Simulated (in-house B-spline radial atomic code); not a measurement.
**Fm³⁺ in a hard spherical wall**

What does confinement do to Fm³⁺? The free system is solved first, then the same system inside hard walls. More than one configuration is followed.

The numbers are computed with in-house B-spline radial atomic code version 1 (non-relativistic Hartree-Fock, average of configuration, point nucleus, basis-set limit), except any that are marked as measured or tabulated.

**1. The system**

* element: fermium (Z = 100)
* charge: +3
* electrons: 97
* configuration: [Rn] 5f11
* Hamiltonian: non-relativistic
* nucleus: point

Outer shells as boxes (Hund's rule):

[Rn] 5f11
```
[Rn] core
5f [↑↓][↑↓][↑↓][↑↓][↑ ][↑ ][↑ ]
```

The boxes draw the filling by Hund's rule, which heavy ions in jj coupling don't follow; these runs average over all states of the configuration.

The run's settings:

```ini
Z = 100
electrons = 97.0
configuration = [Rn] 5f11
hamiltonian = nr
method = hf
spin_polarised = False
```

This reference run was done before. Its total energy is -31281.028396 hartree, and its levels are (the highest eight at most):

```tsv
orbital	occupation	energy (eV)	<r> (bohr)
4d	10	-1097.71	0.3182
4f	14	-688.78	0.2999
5s	2	-379.32	0.6621
5p	6	-312.86	0.6857
5d	10	-194.01	0.7484
6s	2	-76.658	1.503
6p	6	-55.287	1.663
5f	11	-53.106	0.9746
```

**2. Wall at 4.09 bohr, configuration [Rn] 5f11**

The settings differ from step 1 so:

```diff
@@ -6 +6,2 @@
 spin_polarised = False
+wall_radius = 4.09
```

Main fields of the result record, rounded:

```text
status: converged
iterations: 10
energy [hartree]: {"total": -31281.0024603, "kinetic": 31281.3231506, "nuclear": -74150.8267942, "coulomb": 12081.5732578, "exact_exchange": -493.072074572}
orbitals [hartree, bohr; first row names the columns]:
  - ["name", "occ", "eps", "<r>"]
  - ["1s", 2.0, -4418.2884, 0.015112]
  - ["2s", 2.0, -787.19551, 0.063028]
  - ["2p", 6.0, -763.01695, 0.053142]
  - ["3s", 2.0, -207.43021, 0.15579]
  - ["3p", 6.0, -195.39533, 0.14757]
  - ["3d", 10.0, -173.18653, 0.12755]
  - ["4s", 2.0, -56.858118, 0.32647]
  - ["4p", 6.0, -51.07222, 0.32473]
  - ["4d", 10.0, -40.321754, 0.31817]
  - ["5s", 2.0, -13.922329, 0.66206]
  - ["5p", 6.0, -11.480056, 0.68573]
  - ["4f", 14.0, -25.293963, 0.29986]
  - ["5d", 10.0, -7.1121808, 0.74843]
  - ["6s", 2.0, -2.8053556, 1.5004]
  - ["6p", 6.0, -2.0182085, 1.6494]
  - ["5f", 11.0, -1.9349781, 0.97444]
sum_r [bohr^k]: {"-1": 741.5083, "1": 49.46736, "2": 50.00768}
pressure [GPa]: 10.98172
energy_minus_base [hartree]: 0.0259352897
```

Run time: 0.11 s. Hardware: 1 thread, shared host.

energy_minus_base is the energy less that of the reference run. pressure is −dE/dV on the wall, from the slope of the orbitals there.

**3. Wall at 2.21 bohr, configuration [Rn] 5f11**

The settings differ from step 2 so:

```diff
@@ -6,2 +6,2 @@
 spin_polarised = False
-wall_radius = 4.09
+wall_radius = 2.21
```

Results of the run:

```text
status: converged
iterations: 9
energy [hartree]: {"total": -31275.0556686, "kinetic": 31313.4252549, "nuclear": -74274.6976022, "coulomb": 12181.2924221, "exact_exchange": -495.075743457}
orbitals [hartree, bohr; first row names the columns]:
  - ["name", "occ", "eps", "<r>"]
  - ["1s", 2.0, -4417.0693, 0.015113]
  - ["2s", 2.0, -786.01998, 0.063029]
  - ["2p", 6.0, -761.83477, 0.053143]
  - ["3s", 2.0, -206.28782, 0.15579]
  - ["3p", 6.0, -194.25086, 0.14757]
  - ["3d", 10.0, -172.03298, 0.12756]
  - ["4s", 2.0, -55.762222, 0.32656]
  - ["4p", 6.0, -49.975441, 0.32482]
  - ["4d", 10.0, -39.216084, 0.31835]
  - ["5s", 2.0, -12.949552, 0.6642]
  - ["5p", 6.0, -10.515154, 0.68895]
  - ["4f", 14.0, -24.182959, 0.30012]
  - ["5d", 10.0, -6.1658194, 0.7561]
  - ["6s", 2.0, -1.8866174, 1.2958]
  - ["6p", 6.0, -0.88846862, 1.3295]
  - ["5f", 11.0, -1.0354172, 0.94118]
sum_r [bohr^k]: {"-1": 742.747, "1": 46.87979, "2": 40.91181}
pressure [GPa]: 8322.641
energy_minus_base [hartree]: 5.97272696
```

It took 0.09 s on 1 thread, shared host.

**4. Wall at 4.09 bohr, configuration [Xe] 4f14 5d10 5f12 6s2 6p5**

The run's settings:

```ini
Z = 100
electrons = 97.0
configuration = [Xe] 4f14 5d10 5f12 6s2 6p5
hamiltonian = nr
method = hf
spin_polarised = False
wall_radius = 4.09
```

Results of the run:

```text
status: converged
iterations: 10
energy [hartree]: {"total": -31280.6873105, "kinetic": 31281.0137929, "nuclear": -74165.9936825, "coulomb": 12097.6851572, "exact_exchange": -493.392578068}
orbitals [hartree, bohr; first row names the columns]:
  - ["name", "occ", "eps", "<r>"]
  - ["1s", 2.0, -4418.1311, 0.015112]
  - ["2s", 2.0, -787.01706, 0.063027]
  - ["2p", 6.0, -762.84201, 0.053141]
  - ["3s", 2.0, -207.23775, 0.15579]
  - ["3p", 6.0, -195.20328, 0.14757]
  - ["3d", 10.0, -172.99728, 0.12755]
  - ["4s", 2.0, -56.66889, 0.32649]
  - ["4p", 6.0, -50.882527, 0.32476]
  - ["4d", 10.0, -40.13389, 0.31819]
  - ["5s", 2.0, -13.75102, 0.66313]
  - ["5p", 6.0, -11.314166, 0.68773]
  - ["4f", 14.0, -25.107705, 0.29987]
  - ["5d", 10.0, -6.9682314, 0.75102]
  - ["5f", 12.0, -1.8025841, 0.99202]
  - ["6s", 2.0, -2.6936025, 1.5163]
  - ["6p", 5.0, -1.9622121, 1.6691]
sum_r [bohr^k]: {"-1": 741.6599, "1": 49.17461, "2": 49.19803}
pressure [GPa]: 11.17878
energy_minus_base [hartree]: 0.341085141
```

Run time: 0.12 s. Hardware: 1 thread, shared host.

**5. Wall at 2.21 bohr, configuration [Xe] 4f14 5d10 5f12 6s2 6p5**

The settings differ from step 4 so:

```diff
@@ -6,2 +6,2 @@
 spin_polarised = False
-wall_radius = 4.09
+wall_radius = 2.21
```

Results of the run:

```text
status: converged
iterations: 9
energy [hartree]: {"total": -31275.0331986, "kinetic": 31311.1858363, "nuclear": -74286.5572976, "coulomb": 12195.6472952, "exact_exchange": -495.309032445}
orbitals [hartree, bohr; first row names the columns]:
  - ["name", "occ", "eps", "<r>"]
  - ["1s", 2.0, -4416.9438, 0.015112]
  - ["2s", 2.0, -785.86648, 0.063028]
  - ["2p", 6.0, -761.68573, 0.053142]
  - ["3s", 2.0, -206.11562, 0.15579]
  - ["3p", 6.0, -194.07899, 0.14758]
  - ["3d", 10.0, -171.86501, 0.12756]
  - ["4s", 2.0, -55.591601, 0.32657]
  - ["4p", 6.0, -49.803876, 0.32485]
  - ["4d", 10.0, -39.047246, 0.31836]
  - ["5s", 2.0, -12.794879, 0.66536]
  - ["5p", 6.0, -10.36575, 0.69184]
  - ["4f", 14.0, -24.016334, 0.30012]
  - ["5d", 10.0, -6.0420462, 0.75872]
  - ["5f", 12.0, -0.92016299, 0.9491]
  - ["6s", 2.0, -1.766154, 1.2995]
  - ["6p", 5.0, -0.82363819, 1.3316]
sum_r [bohr^k]: {"-1": 742.8656, "1": 46.65044, "2": 40.34425}
pressure [GPa]: 7841.755
energy_minus_base [hartree]: 5.99519706
```

It took 0.11 s on 1 thread, shared host.

**6. Wall at 4.09 bohr, configuration [Xe] 4f14 5d10 5f11 6s2 6p5 6d1**

The run's settings:

```ini
Z = 100
electrons = 97.0
configuration = [Xe] 4f14 5d10 5f11 6s2 6p5 6d1
hamiltonian = nr
method = hf
spin_polarised = False
wall_radius = 4.09
```

Results of the run:

```text
status: converged
iterations: 10
energy [hartree]: {"total": -31280.0575495, "kinetic": 31280.624939, "nuclear": -74142.5249878, "coulomb": 12074.2871221, "exact_exchange": -492.444622765}
orbitals [hartree, bohr; first row names the columns]:
  - ["name", "occ", "eps", "<r>"]
  - ["1s", 2.0, -4418.3688, 0.015112]
  - ["2s", 2.0, -787.2685, 0.063028]
  - ["2p", 6.0, -763.09064, 0.053142]
  - ["3s", 2.0, -207.50143, 0.15579]
  - ["3p", 6.0, -195.46609, 0.14757]
  - ["3d", 10.0, -173.25819, 0.12755]
  - ["4s", 2.0, -56.929162, 0.32647]
  - ["4p", 6.0, -51.142665, 0.32474]
  - ["4d", 10.0, -40.394015, 0.31816]
  - ["5s", 2.0, -13.992952, 0.66208]
  - ["5p", 6.0, -11.549994, 0.68629]
  - ["4f", 14.0, -25.36612, 0.29986]
  - ["5d", 10.0, -7.1856303, 0.74789]
  - ["5f", 11.0, -2.0037874, 0.97047]
  - ["6s", 2.0, -2.8173293, 1.4946]
  - ["6p", 5.0, -2.0713063, 1.6407]
  - ["6d", 1.0, -1.0600728, 2.032]
sum_r [bohr^k]: {"-1": 741.4252, "1": 49.74954, "2": 51.20093}
pressure [GPa]: 19.42938
energy_minus_base [hartree]: 0.970846126
```

Wall time 0.2 s (1 thread, shared host).

**7. Wall at 2.21 bohr, configuration [Xe] 4f14 5d10 5f11 6s2 6p5 6d1**

The settings differ from step 6 so:

```diff
@@ -6,2 +6,2 @@
 spin_polarised = False
-wall_radius = 4.09
+wall_radius = 2.21
```

Results of the run:

```text
status: converged
iterations: 9
energy [hartree]: {"total": -31273.5063869, "kinetic": 31314.0380234, "nuclear": -74273.003746, "coulomb": 12179.8118419, "exact_exchange": -494.352506234}
orbitals [hartree, bohr; first row names the columns]:
  - ["name", "occ", "eps", "<r>"]
  - ["1s", 2.0, -4417.0806, 0.015112]
  - ["2s", 2.0, -786.02044, 0.063029]
  - ["2p", 6.0, -761.83582, 0.053143]
  - ["3s", 2.0, -206.29075, 0.15579]
  - ["3p", 6.0, -194.2526, 0.14758]
  - ["3d", 10.0, -172.03554, 0.12756]
  - ["4s", 2.0, -55.76776, 0.32657]
  - ["4p", 6.0, -49.980079, 0.32485]
  - ["4d", 10.0, -39.224491, 0.31834]
  - ["5s", 2.0, -12.960114, 0.66432]
  - ["5p", 6.0, -10.525026, 0.69031]
  - ["4f", 14.0, -24.190118, 0.30013]
  - ["5d", 10.0, -6.1828438, 0.7557]
  - ["5f", 11.0, -1.0500517, 0.94097]
  - ["6s", 2.0, -1.8524689, 1.2959]
  - ["6p", 5.0, -0.91247504, 1.3283]
  - ["6d", 1.0, 0.66184295, 1.3736]
sum_r [bohr^k]: {"-1": 742.73, "1": 46.92053, "2": 41.04691}
pressure [GPa]: 8791.591
energy_minus_base [hartree]: 7.52200869
```

Run time: 0.14 s. Hardware: 1 thread, shared host.

**8. Results against the radius**

| configuration | radius (bohr) | energy above the free system (eV) | pressure (GPa) | highest level (eV) |
| --- | --- | --- | --- | --- |
| [Rn] 5f11 | 4.09 | 0.706 | 11 | -52.653 (5f) |
| [Rn] 5f11 | 2.21 | 162.53 | 8323 | -24.176 (6p) |
| [Xe] 4f14 5d10 5f12 6s2 6p5 | 4.09 | 9.281 | 11.2 | -49.051 (5f) |
| [Xe] 4f14 5d10 5f12 6s2 6p5 | 2.21 | 163.14 | 7842 | -22.412 (6p) |
| [Xe] 4f14 5d10 5f11 6s2 6p5 6d1 | 4.09 | 26.418 | 19.4 | -28.846 (6d) |
| [Xe] 4f14 5d10 5f11 6s2 6p5 6d1 | 2.21 | 204.68 | 8792 | 18.010 (6d) |

**Reading.** For [Rn] 5f11 the energy above the free reference is 0.706 eV at 4.09 bohr and 162.53 eV at 2.21 bohr, where the electrons press on it with 8323 GPa. Of [Rn] 5f11 and [Xe] 4f14 5d10 5f12 6s2 6p5, the first stays lower at every radius that both share. At 2.21 bohr the lowest of all 3 is [Rn] 5f11. A hard wall is a crude model of an atom's surroundings.
